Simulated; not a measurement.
**InGaPb3: what a guessed cell relaxes into**

The task: take a trial cell of InGaPb3 to zero force and stress.

Method: DFT PBE, scalar-relativistic, plane waves, PAW.

2 further runs of the same task are left out: 1 that didn't finish, 1 set aside as unsound or not needed.

## (1) The system as given

Symmetry: R3m, No. 160, trigonal system. The conventional cell has a = 7.273 Å, b = 7.273 Å, c = 9.232 Å, α = 90.00°, β = 90.00°, γ = 120.00°. In (site symmetry 3m) is surrounded by 3 Pb at 2.40 Å. Ga (site symmetry 3m) is surrounded by 12 Pb at 3.64 to 3.75 Å. Pb (site symmetry m) has 1 In at 2.40 Å as nearest neighbours.

As a file:

```cif
data_structure
_symmetry_space_group_name_H-M 'R3m:H'
_symmetry_Int_Tables_number 160
_cell_length_a 7.2728
_cell_length_b 7.2728
_cell_length_c 9.2320
_cell_angle_alpha 90.000
_cell_angle_beta 90.000
_cell_angle_gamma 120.000
_cell_volume 422.90
loop_
_atom_site_label
_atom_site_type_symbol
_atom_site_symmetry_multiplicity
_atom_site_Wyckoff_symbol
_atom_site_fract_x
_atom_site_fract_y
_atom_site_fract_z
_atom_site_occupancy
In1 In 3 a 0.33333 0.66667 0.20610 1
Ga1 Ga 3 a 0.33333 0.66667 0.67667 1
Pb1 Pb 9 b 0.16940 0.83060 0.33753 1
```

The cell is invented: species swapped into a database cell of CsGeI3 (R3m, No. 160), with Ga on the Cs sites, In on the Ge sites and Pb on the I sites. Lengths come from tabulated atomic sizes and are only a guess.

## (2) Probe: one point on a coarse mesh

input.yaml

```yaml
crystal:
  lattice:
    - [3.63641431, 2.09948478, 3.07734818]
    - [-3.63641431, 2.09948478, 3.07734818]
    - [0.0, -4.19896956, 3.07734818]
  atoms:
    - { symbol: In, position: [0.53943002, 0.53943002, 0.53943002] }
    - { symbol: Ga, position: [0.01, 0.01, 0.01] }
    - { symbol: Pb, position: [0.50692999, 0.99874002, 0.50692999] }
    - { symbol: Pb, position: [0.50692999, 0.50692999, 0.99874002] }
    - { symbol: Pb, position: [0.99874002, 0.50692999, 0.50692999] }
basis:
  ecutwfc: 420
kpoints:
  mp_grid: { grid: [3, 3, 3] }
hamiltonian:
  xc: pbe
scf:
  occupations: { method: gaussian, width: 0.1 }
  lower_state_search: "off"
output:
  forces: true
  stress: true
  eigenvalues: true
```

Launch:

```sh
dft run input.yaml --threads 1 --pin off --max-ram 2560MiB --backend cpu --events-out ev --progress --plain --runs-dir out
```

What it wrote, shortened:

```text
Warning: RAYON_NUM_THREADS=1 ignored (pool sized by the plan → 1); use --threads N
[...]
Pseudopotentials: kind: paw
Pseudopotential: In, paw, valence charge 13, recommended cutoff 420 eV (normal), In.paw
Pseudopotential: Ga, paw, valence charge 13, recommended cutoff 420 eV (normal), Ga.paw
Pseudopotential: Pb, paw, valence charge 14, recommended cutoff 420 eV (normal), Pb.paw
Functional definition: PBE
[...]
Crystal: 5 atoms, lattice volume = 140.966 Å³
Basis set: ecut = 420 eV, 2771 PW (Γ), exchange–correlation on 72×72×72 points (8 copies of the dense FFT grid, shifted against one another)
Bands: 41, of which v1, the nominal top of the filled ones, is band 34 counted from 1 (33 counted from 0)
[...]
SCF converged after 8 iterations
Free energy (F): -45093.095554 eV
[...]
E sigma→0 (E₀):  -45093.083428 eV
Entropy (-TS):   -0.024251 eV (-4.850 meV/atom)
Fermi energy:    10.470541 eV
[...]
--- Forces (eV/Å), atoms counted from 1 ---
  atom   1  In    -0.00000000    -0.00000000    -6.67190776
  atom   2  Ga     0.00000000     0.00000000     0.21434479
  atom   3  Pb    -4.13318011     2.38629265     2.15251319
  atom   4  Pb     0.00000000    -4.77258530     2.15251319
  atom   5  Pb     4.13318011     2.38629265     2.15251319
[...]
--- Stress (GPa, compression-positive) ---
       21.292936       0.000000       0.000000
       -0.000000      21.292936      -0.000000
        0.000000      -0.000000      17.448238
  P = ⅓ Tr σ = 20.0114 GPa (200.114 kbar)
--- Band table (eV; the first three rows and the last of 6) ---
[...]
```

It took 4.4 s on 1 thread of Intel Xeon Platinum 8375C at 2.90GHz (Ice Lake), shared host; peak memory 0.43 GiB.

The probe gives pressure 20.0 GPa, largest force 6.67 eV/Å, gap on this mesh none (metal). A cheap, loose relaxation comes first.

## (3) A loose first relaxation

Edit input.yaml of step 2 so:

```diff
@@ -24 +24,6 @@
   eigenvalues: true
+relax:
+  adjacent_minimum: "off"
+  f_tol: 0.04
+  max_steps: 70
+  cell: { stress_tol: 0.4 }
```

Launch:

```sh
dft run input.yaml --threads 1 --pin off --max-ram 2560MiB --backend cpu --events-out ev --progress --plain --runs-dir out
```

What it wrote:

```text
Warning: RAYON_NUM_THREADS=1 ignored (pool sized by the plan → 1); use --threads N
Engine: dft, x86_64-unknown-linux-gnu
Pseudopotentials: kind: paw
Pseudopotential: In, paw, valence charge 13, recommended cutoff 420 eV (normal), In.paw
Pseudopotential: Ga, paw, valence charge 13, recommended cutoff 420 eV (normal), Ga.paw
Pseudopotential: Pb, paw, valence charge 14, recommended cutoff 420 eV (normal), Pb.paw
Functional definition: PBE
  parameter kappa = 0.804
  parameter beta = 0.06672455060314922
  exchange = pbe_x(kappa = kappa, mu = beta*pi^2/3)
  correlation = pbe_c(beta = beta)
Crystal: 5 atoms, lattice volume = 140.966 Å³
Basis set: ecut = 420 eV, 2771 PW (Γ), exchange–correlation on 72×72×72 points (8 copies of the dense FFT grid, shifted against one another)
Bands: 41, of which v1, the nominal top of the filled ones, is band 34 counted from 1 (33 counted from 0)
Symmetry: 6 space group operations
Space group: R3m (ITA 160), of the structure as read, at distance tolerance 5.2e-5 Å
k-points: 6 of 27 (time reversal used)
Non-local potential: In, projectors of the file, l = 0: 2, l = 1: 2, l = 2: 2, l = 3: 2
Non-local potential: Ga, projectors of the file, l = 0: 2, l = 1: 2, l = 2: 3, l = 3: 1
Non-local potential: Pb, projectors of the file, l = 0: 2, l = 1: 2, l = 2: 2, l = 3: 2
PAW form: soft (Blöchl's): semilocal exchange-correlation on the pseudo side does not see the compensation charge
PAW one-centre angular grid: In, 590 points (default); XC on 64 Gauss nodes
PAW one-centre angular grid: Ga, 590 points (default); XC on 64 Gauss nodes
PAW one-centre angular grid: Pb, 590 points (default); XC on 64 Gauss nodes
Initial density: superposition of atomic densities (neutral atoms: chi_scale 0, normalization atom), corrected by the library's trained network
Initial wavefunctions: pseudopotential atomic-orbital guess
Functional: x = pbe(κ = 0.804, μ = 0.2195149727645171), c = pbe(β = 0.06672455060314922)
SCF iter   1: F=—  HF=-45093.140217 eV  |F-HF|=—  |Δ(HF+E_count)|=         —  Δρ=5.53e-3  dr2=1.83e-1  ethr=1.77e-3  ⟨swp⟩=10.8  Hψ=1321  notcnv=0
preconditioner: auto → Resta (q_TF=auto, 2.416 Å⁻¹)  ε∞=3.6  [insulator: Δε(μ)=0.328 eV  Ē_g=15.961 eV  σ=0.100 eV  W_gap=0.51  n_scr=32 (ndim 8)  ℏωp=25.8 eV  f_vac=0.000  D(μ)=5.68/eV (n_scr^D=44)  ε∞_Penn≈3.6]
SCF iter   2: F=—  HF=-45093.099841 eV  |F-HF|=—  |Δ(HF+E_count)|=   4.04e-2  Δρ=2.52e-3  dr2=2.26e-2  ethr=2.68e-4  ⟨swp⟩=1.8  Hψ=307  notcnv=0  defer=6
preconditioner: auto → Kerker (q_TF=auto, 2.416 Å⁻¹)  [metal: Δε(μ)=0.092 eV  Ē_g=15.981 eV  σ=0.100 eV  W_gap=0.48  n_scr=32 (ndim 8)  ℏωp=25.8 eV  f_vac=0.000  D(μ)=5.11/eV (n_scr^D=32)]
SCF iter   3: F=—  HF=-45093.095360 eV  |F-HF|=—  |Δ(HF+E_count)|=   4.48e-3  Δρ=9.24e-4  dr2=1.20e-3  ethr=3.33e-5  ⟨swp⟩=2.0  Hψ=322  notcnv=0  defer=6
SCF iter   4: F=—  HF=-45093.095441 eV  |F-HF|=—  |Δ(HF+E_count)|=   8.03e-5  Δρ=4.99e-4  dr2=4.70e-4  ethr=1.77e-6  ⟨swp⟩=2.0  Hψ=321  notcnv=0  defer=6
SCF iter   5: F=—  HF=-45093.095507 eV  |F-HF|=—  |Δ(HF+E_count)|=   6.62e-5  Δρ=1.90e-4  dr2=8.46e-5  ethr=6.92e-7  ⟨swp⟩=2.0  Hψ=319  notcnv=0  defer=6
SCF iter   6: F=—  HF=-45093.095551 eV  |F-HF|=—  |Δ(HF+E_count)|=   4.42e-5  Δρ=5.70e-5  dr2=8.08e-6  ethr=1.24e-7  ⟨swp⟩=2.0  Hψ=277  notcnv=0  defer=7
SCF iter   7: F=—  HF=-45093.095554 eV  |F-HF|=—  |Δ(HF+E_count)|=   2.54e-6  Δρ=2.10e-5  dr2=1.02e-6  ethr=1.19e-8  ⟨swp⟩=2.0  Hψ=346  notcnv=0  defer=7
SCF iter   8: F=-45093.095554 eV  HF=-45093.095554 eV  |F-HF|=1.10e-8  |Δ(HF+E_count)|=   9.70e-8  Δρ=5.61e-6  dr2=7.71e-8  ethr=1.47e-10  ⟨swp⟩=10.7  Hψ=1269  notcnv=0
SCF 1 converged in 8 iterations: F = -45093.095554 eV  dr2 = 7.71e-8
relax step   1: F+E_penalty+E_count = -45093.09555359 eV  Δ(F+E_penalty+E_count) = +0.000e0 eV  max|allowed force component| = 6.672e0 eV/Å  Δτ_max = 0.0000 Å  P = +20.011 GPa  Ω = 140.966 Å³  (8 SCF iters, dr2 threshold 1.00e-7 eV, accepted)
[... from here on, the SCF cycles and remarks between the steps are left out ...]
relax step   2: F+E_penalty+E_count = -45095.61484697 eV  Δ(F+E_penalty+E_count) = -2.519e0 eV  max|allowed force component| = 2.452e0 eV/Å  Δτ_max = 0.1946 Å  P = +9.553 GPa  Ω = 154.868 Å³  energy of the carried Pulay correction = -3.041e-3 eV  (7 SCF iters, dr2 threshold 5.00e-7 eV, accepted)
relax step   3: F+E_penalty+E_count = -45096.59247973 eV  Δ(F+E_penalty+E_count) = -9.776e-1 eV  max|allowed force component| = 1.694e0 eV/Å  Δτ_max = 0.1875 Å  P = +5.409 GPa  Ω = 165.189 Å³  energy of the carried Pulay correction = -5.121e-3 eV  (7 SCF iters, dr2 threshold 5.00e-7 eV, accepted)
relax step   4: F+E_penalty+E_count = -45097.21524201 eV  Δ(F+E_penalty+E_count) = -6.228e-1 eV  max|allowed force component| = 9.567e-1 eV/Å  Δτ_max = 0.1948 Å  P = +3.034 GPa  Ω = 173.563 Å³  energy of the carried Pulay correction = -6.709e-3 eV  (9 SCF iters, dr2 threshold 5.00e-7 eV, accepted)
relax step   5: F+E_penalty+E_count = -45097.54389958 eV  Δ(F+E_penalty+E_count) = -3.287e-1 eV  max|allowed force component| = 6.503e-1 eV/Å  Δτ_max = 0.1893 Å  P = +1.165 GPa  Ω = 186.513 Å³  energy of the carried Pulay correction = -9.008e-3 eV  (9 SCF iters, dr2 threshold 5.00e-7 eV, accepted)
relax step   6: F+E_penalty+E_count = -45097.74392255 eV  Δ(F+E_penalty+E_count) = -2.000e-1 eV  max|allowed force component| = 4.471e-1 eV/Å  Δτ_max = 0.1115 Å  P = -1.420 GPa  Ω = 199.600 Å³  energy of the carried Pulay correction = -1.116e-2 eV  (7 SCF iters, dr2 threshold 5.00e-7 eV, accepted)
relax step   7: F+E_penalty+E_count = -45097.80123654 eV  Δ(F+E_penalty+E_count) = -5.731e-2 eV  max|allowed force component| = 4.168e-1 eV/Å  Δτ_max = 0.0997 Å  P = -1.707 GPa  Ω = 200.553 Å³  energy of the carried Pulay correction = -1.131e-2 eV  (7 SCF iters, dr2 threshold 5.00e-7 eV, accepted)
relax step   8: F+E_penalty+E_count = -45098.01196501 eV  Δ(F+E_penalty+E_count) = -2.107e-1 eV  max|allowed force component| = 3.826e-1 eV/Å  Δτ_max = 0.1543 Å  P = -1.625 GPa  Ω = 192.648 Å³  energy of the carried Pulay correction = -1.004e-2 eV  (7 SCF iters, dr2 threshold 5.00e-7 eV, accepted)
relax step   9: F+E_penalty+E_count = -45098.25203277 eV  Δ(F+E_penalty+E_count) = -2.401e-1 eV  max|allowed force component| = 2.601e-1 eV/Å  Δτ_max = 0.1468 Å  P = -1.721 GPa  Ω = 185.422 Å³  energy of the carried Pulay correction = -8.821e-3 eV  (8 SCF iters, dr2 threshold 5.00e-7 eV, accepted)
relax step  10: F+E_penalty+E_count = -45098.43858352 eV  Δ(F+E_penalty+E_count) = -1.866e-1 eV  max|allowed force component| = 1.853e-1 eV/Å  Δτ_max = 0.1078 Å  P = -0.773 GPa  Ω = 174.629 Å³  energy of the carried Pulay correction = -6.905e-3 eV  (8 SCF iters, dr2 threshold 5.00e-7 eV, accepted)
relax step  11: F+E_penalty+E_count = -45098.56106946 eV  Δ(F+E_penalty+E_count) = -1.225e-1 eV  max|allowed force component| = 1.615e-1 eV/Å  Δτ_max = 0.1305 Å  P = +0.500 GPa  Ω = 165.027 Å³  energy of the carried Pulay correction = -5.089e-3 eV  (8 SCF iters, dr2 threshold 5.00e-7 eV, accepted)
relax step  12: F+E_penalty+E_count = -45098.58842463 eV  Δ(F+E_penalty+E_count) = -2.736e-2 eV  max|allowed force component| = 2.771e-1 eV/Å  Δτ_max = 0.1556 Å  P = +1.771 GPa  Ω = 159.458 Å³  energy of the carried Pulay correction = -3.983e-3 eV  (8 SCF iters, dr2 threshold 5.00e-7 eV, accepted)
relax step  13: F+E_penalty+E_count = -45098.50546157 eV  Δ(F+E_penalty+E_count) = +8.296e-2 eV  max|allowed force component| = 3.093e-1 eV/Å  Δτ_max = 0.1085 Å  P = -2.384 GPa  Ω = 170.921 Å³  energy of the carried Pulay correction = -6.217e-3 eV  (8 SCF iters, dr2 threshold 5.00e-7 eV, rejected (line search))
relax step  14: F+E_penalty+E_count = -45098.62926484 eV  Δ(F+E_penalty+E_count) = -4.084e-2 eV  max|allowed force component| = 1.003e-1 eV/Å  Δτ_max = 0.0420 Å  P = +0.155 GPa  Ω = 164.249 Å³  energy of the carried Pulay correction = -4.937e-3 eV  (10 SCF iters, accepted)
relax step  15: F+E_penalty+E_count = -45098.63089757 eV  Δ(F+E_penalty+E_count) = -1.633e-3 eV  max|allowed force component| = 7.787e-2 eV/Å  Δτ_max = 0.0685 Å  P = -0.142 GPa  Ω = 166.476 Å³  energy of the carried Pulay correction = -5.370e-3 eV  (7 SCF iters, dr2 threshold 5.00e-7 eV, accepted)
relax step  16: F+E_penalty+E_count = -45098.63101951 eV  Δ(F+E_penalty+E_count) = -1.219e-4 eV  max|allowed force component| = 4.882e-2 eV/Å  Δτ_max = 0.0195 Å  P = +0.224 GPa  Ω = 165.090 Å³  energy of the carried Pulay correction = -5.101e-3 eV  (7 SCF iters, dr2 threshold 3.79e-7 eV, rejected (line search))
relax step  17: F+E_penalty+E_count = -45098.63268580 eV  Δ(F+E_penalty+E_count) = -1.788e-3 eV  max|allowed force component| = 2.693e-2 eV/Å  Δτ_max = 0.0093 Å  P = -0.042 GPa  Ω = 165.976 Å³  energy of the carried Pulay correction = -5.274e-3 eV  (8 SCF iters, accepted)
relax step  18: F+E_penalty+E_count = -45098.71540574 eV  Δ(F+E_penalty+E_count) = -8.272e-2 eV  max|allowed force component| = 2.244e-2 eV/Å  Δτ_max = 0.0000 Å  P = +0.908 GPa  Ω = 165.976 Å³  stress off target by 1.38e0 GPa  SCF on the basis re-selected at this cell (its energy is not comparable with the rows above)  (9 SCF iters)
relax step  19: F+E_penalty+E_count = -45098.74817247 eV  Δ(F+E_penalty+E_count) = -3.277e-2 eV  max|allowed force component| = 4.378e-2 eV/Å  Δτ_max = 0.0599 Å  P = +0.807 GPa  Ω = 166.543 Å³  energy of the carried Pulay correction = -8.686e-5 eV  (6 SCF iters, dr2 threshold 5.00e-7 eV, accepted)
relax step  20: F+E_penalty+E_count = -45098.79927692 eV  Δ(F+E_penalty+E_count) = -5.110e-2 eV  max|allowed force component| = 5.869e-2 eV/Å  Δτ_max = 0.0577 Å  P = +0.217 GPa  Ω = 169.376 Å³  energy of the carried Pulay correction = -5.127e-4 eV  (7 SCF iters, dr2 threshold 5.00e-7 eV, accepted)
relax step  21: F+E_penalty+E_count = -45098.93647669 eV  Δ(F+E_penalty+E_count) = -1.372e-1 eV  max|allowed force component| = 1.208e-1 eV/Å  Δτ_max = 0.0896 Å  P = +0.300 GPa  Ω = 168.422 Å³  energy of the carried Pulay correction = -3.730e-4 eV  (6 SCF iters, dr2 threshold 5.00e-7 eV, accepted)
relax step  22: F+E_penalty+E_count = -45099.00622476 eV  Δ(F+E_penalty+E_count) = -6.975e-2 eV  max|allowed force component| = 1.931e-1 eV/Å  Δτ_max = 0.1053 Å  P = +0.802 GPa  Ω = 166.418 Å³  energy of the carried Pulay correction = -7.492e-5 eV  (6 SCF iters, dr2 threshold 5.00e-7 eV, accepted)
relax step  23: F+E_penalty+E_count = -45099.03041460 eV  Δ(F+E_penalty+E_count) = -2.419e-2 eV  max|allowed force component| = 1.048e-1 eV/Å  Δτ_max = 0.0634 Å  P = -0.159 GPa  Ω = 170.560 Å³  energy of the carried Pulay correction = -6.936e-4 eV  (6 SCF iters, dr2 threshold 5.00e-7 eV, accepted)
relax step  24: F+E_penalty+E_count = -45099.03394163 eV  Δ(F+E_penalty+E_count) = -3.527e-3 eV  max|allowed force component| = 1.354e-2 eV/Å  Δτ_max = 0.0403 Å  P = +0.062 GPa  Ω = 169.117 Å³  energy of the carried Pulay correction = -4.798e-4 eV  (5 SCF iters, dr2 threshold 5.00e-7 eV, accepted)
relax step  25: F+E_penalty+E_count = -45099.03660354 eV  Δ(F+E_penalty+E_count) = -2.662e-3 eV  max|allowed force component| = 1.373e-2 eV/Å  Δτ_max = 0.0000 Å  P = +0.090 GPa  Ω = 169.117 Å³  stress off target by 1.22e-1 GPa  SCF on the basis re-selected at this cell (its energy is not comparable with the rows above)  (7 SCF iters)
basis re-selected at this cell: Δ(F+E_penalty+E_count) = -2.662e-3 eV, ΔP = +0.027 GPa vs the last step (what re-selecting the basis moved, of the pressure what is left beyond the Pulay correction that the steps carried, after the strain that the cell walked since its last selection, with what the two solves' SCF thresholds leave and, on support functions, any second-order correction that the steps lacked; it is no measure of the basis error at this ecutwfc). This SCF's stress stands 1.22e-1 GPa from its target on what of the cell is left free (relax.cell.stress_tol is 4.00e-1 GPa) and its largest allowed force component is 1.37e-2 eV/Å (relax.f_tol is 4.00e-2 eV/Å): within both
SCF converged after 7 iterations
Free energy (F): -45099.036604 eV
Harris-Foulkes:  -45099.036604 eV  (|F-HF|=2.84e-10)
Internal energy: -45099.034427 eV  (E = F + TS)
E sigma→0 (E₀):  -45099.035515 eV
Entropy (-TS):   -0.002177 eV (-0.435 meV/atom)
Fermi energy:    7.402683 eV
--- Per-component energies (eV) ---
  E_band       = -360.927364
  E_kinetic    = 1221.158910
  E_local      = -7230.003949  (includes V_loc(G=0)·N_el)
  E_nonlocal   = 1836.252469
  E_hartree    = 3037.373077
  E_xc         = -944.766461
  E_vxc        = -551.783017  (∫ρ·V_xc dr)
  E_paw        = -37355.844033  (= ΣΔE_a)
  E_vpaw       = -1711.298737  (= ΣTr[D̂ρ^β])
  E_aug_tail   = 0.000051  (compensation charges beyond the density's cutoff)
  E_ewald      = -5663.204491
  E_smearing   = -0.002177  (= −TS)
  E_closure    = -0.000000  (closes the sum)
  Σ components = -45099.036604   (vs F -45099.036604, Δ=0.00e0)
--- Forces (eV/Å), atoms counted from 1 ---
  atom   1  In     0.00000000    -0.00000000    -0.00504075
  atom   2  Ga    -0.00000000     0.00000000     0.01373338
  atom   3  Pb    -0.00076008     0.00043883    -0.00289635
  atom   4  Pb     0.00000000    -0.00087766    -0.00289635
  atom   5  Pb     0.00076008     0.00043883    -0.00289635
  max |Σ_I F_I| component: 3.56e-6 eV/Å
--- Stress (GPa, compression-positive) ---
        0.073303      -0.000000      -0.000000
       -0.000000       0.073303       0.000000
       -0.000000       0.000000       0.122388
  P = ⅓ Tr σ = 0.0897 GPa (0.897 kbar)
--- Band table (eV; the first three rows and the last of 6) ---
  k-point 0: bands = ["-9.3607", "-9.3607", "-9.3264", "-9.3061", "-9.2819", "-9.2819", "-9.2322", "-9.2322", "-9.2096", "-9.1945", "-9.1945", "-9.1860", "-9.1860", "-9.1634", "-9.0875", "-7.2771", "-7.1215", "-7.1215", "-7.0703", "-7.0703", "-6.9051", "-6.9051", "-6.8397", "-6.8397", "-6.7538", "-2.8479", "0.4567", "0.4567", "2.8705", "3.4580", "5.1915", "5.1915", "6.4042", "6.5571", "6.5571", "6.8764", "9.8290", "9.8290", "11.8769", "12.0841", "12.0841"]
[... 3 lines left out ...]
--- Relaxed structure (23 steps of the walk, 21 accepted, 2 SCFs on fresh bases) ---
  F+E_penalty+E_count = -45099.03660354 eV   max|allowed force component| = 1.373e-2 eV/Å   (the final SCF, on the basis selected at the relaxed cell)
  cell:  # Å, volume = 169.1170 Å³
    - [4.740563876785268, 2.736965830372591, 2.172383929732032]
    - [-4.740563876785268, 2.736965830372591, 2.172383929732032]
    - [3.1154900752335848e-18, -5.473931660745182, 2.172383929732032]
  atoms:
    - { symbol: In, position: [0.638102911707053, 0.638102911707053, 0.638102911707053] }
    - { symbol: Ga, position: [0.04083852891635925, 0.04083852891635924, 0.040838528916359244] }
    - { symbol: Pb, position: [0.4372349182607364, 1.0086187428551154, 0.43723491826073635] }
    - { symbol: Pb, position: [0.43723491826073635, 0.43723491826073635, 1.0086187428551154] }
    - { symbol: Pb, position: [1.0086187428551154, 0.4372349182607364, 0.43723491826073635] }
```

It took 2.3 min on 1 thread of Intel Xeon Platinum 8375C at 2.90GHz (Ice Lake), shared host; peak memory 0.47 GiB.

Step by step:

```
step  E - E(step 1) (eV/cell)  largest force component (eV/Å)  pressure (GPa)  volume (Å³)
   1                   0.0000                          6.6719           20.01       140.97
   2                  -2.5193                          2.4523            9.55       154.87
   3                  -3.4969                          1.6944            5.41       165.19
   4                  -4.1197                          0.9567            3.03       173.56
   5                  -4.4483                          0.6503            1.17       186.51
   6                  -4.6484                          0.4471           -1.42       199.60
   7                  -4.7057                          0.4168           -1.71       200.55
   8                  -4.9164                          0.3826           -1.63       192.65
   9                  -5.1565                          0.2601           -1.72       185.42
  10                  -5.3430                          0.1853           -0.77       174.63
  11                  -5.4655                          0.1615            0.50       165.03
  12                  -5.4929                          0.2771            1.77       159.46
  13                  -5.4099                          0.3093           -2.38       170.92
  14                  -5.5337                          0.1003            0.16       164.25
  15                  -5.5353                          0.0779           -0.14       166.48
  16                  -5.5355                          0.0488            0.22       165.09
  17                  -5.5371                          0.0269           -0.04       165.98
  18                  -5.6199                          0.0224            0.91       165.98
  19                  -5.6526                          0.0438            0.81       166.54
  20                  -5.7037                          0.0587            0.22       169.38
  21                  -5.8409                          0.1208            0.30       168.42
  22                  -5.9107                          0.1931            0.80       166.42
  23                  -5.9349                          0.1048           -0.16       170.56
  24                  -5.9384                          0.0135            0.06       169.12
  25                  -5.9411                          0.0137            0.09       169.12
```

Step 1 is the start. Steps 18, 25 each repeat the geometry before them on a plane-wave basis chosen anew, so the energy can jump there without any move. Steps 13, 16 were tried and not accepted.

Lengths and angles in the start's conventional setting:

|  | before | after | change |
| --- | --- | --- | --- |
| a (Å) | 7.273 | 9.481 | +30.4 % |
| b (Å) | 7.273 | 9.481 | +30.4 % |
| c (Å) | 9.232 | 6.517 | -29.4 % |
| volume (Å³/atom) | 28.19 | 33.82 | +20.0 % |
| shortest distance (Å) | 2.395 | 2.625 | +9.6 % |
| space group (0.01 Å) | R3m | R3m | same |

The run keeps the 6 symmetry operations of the start, so it could not have lowered the symmetry.

(Part 1 of 4 ends here.)
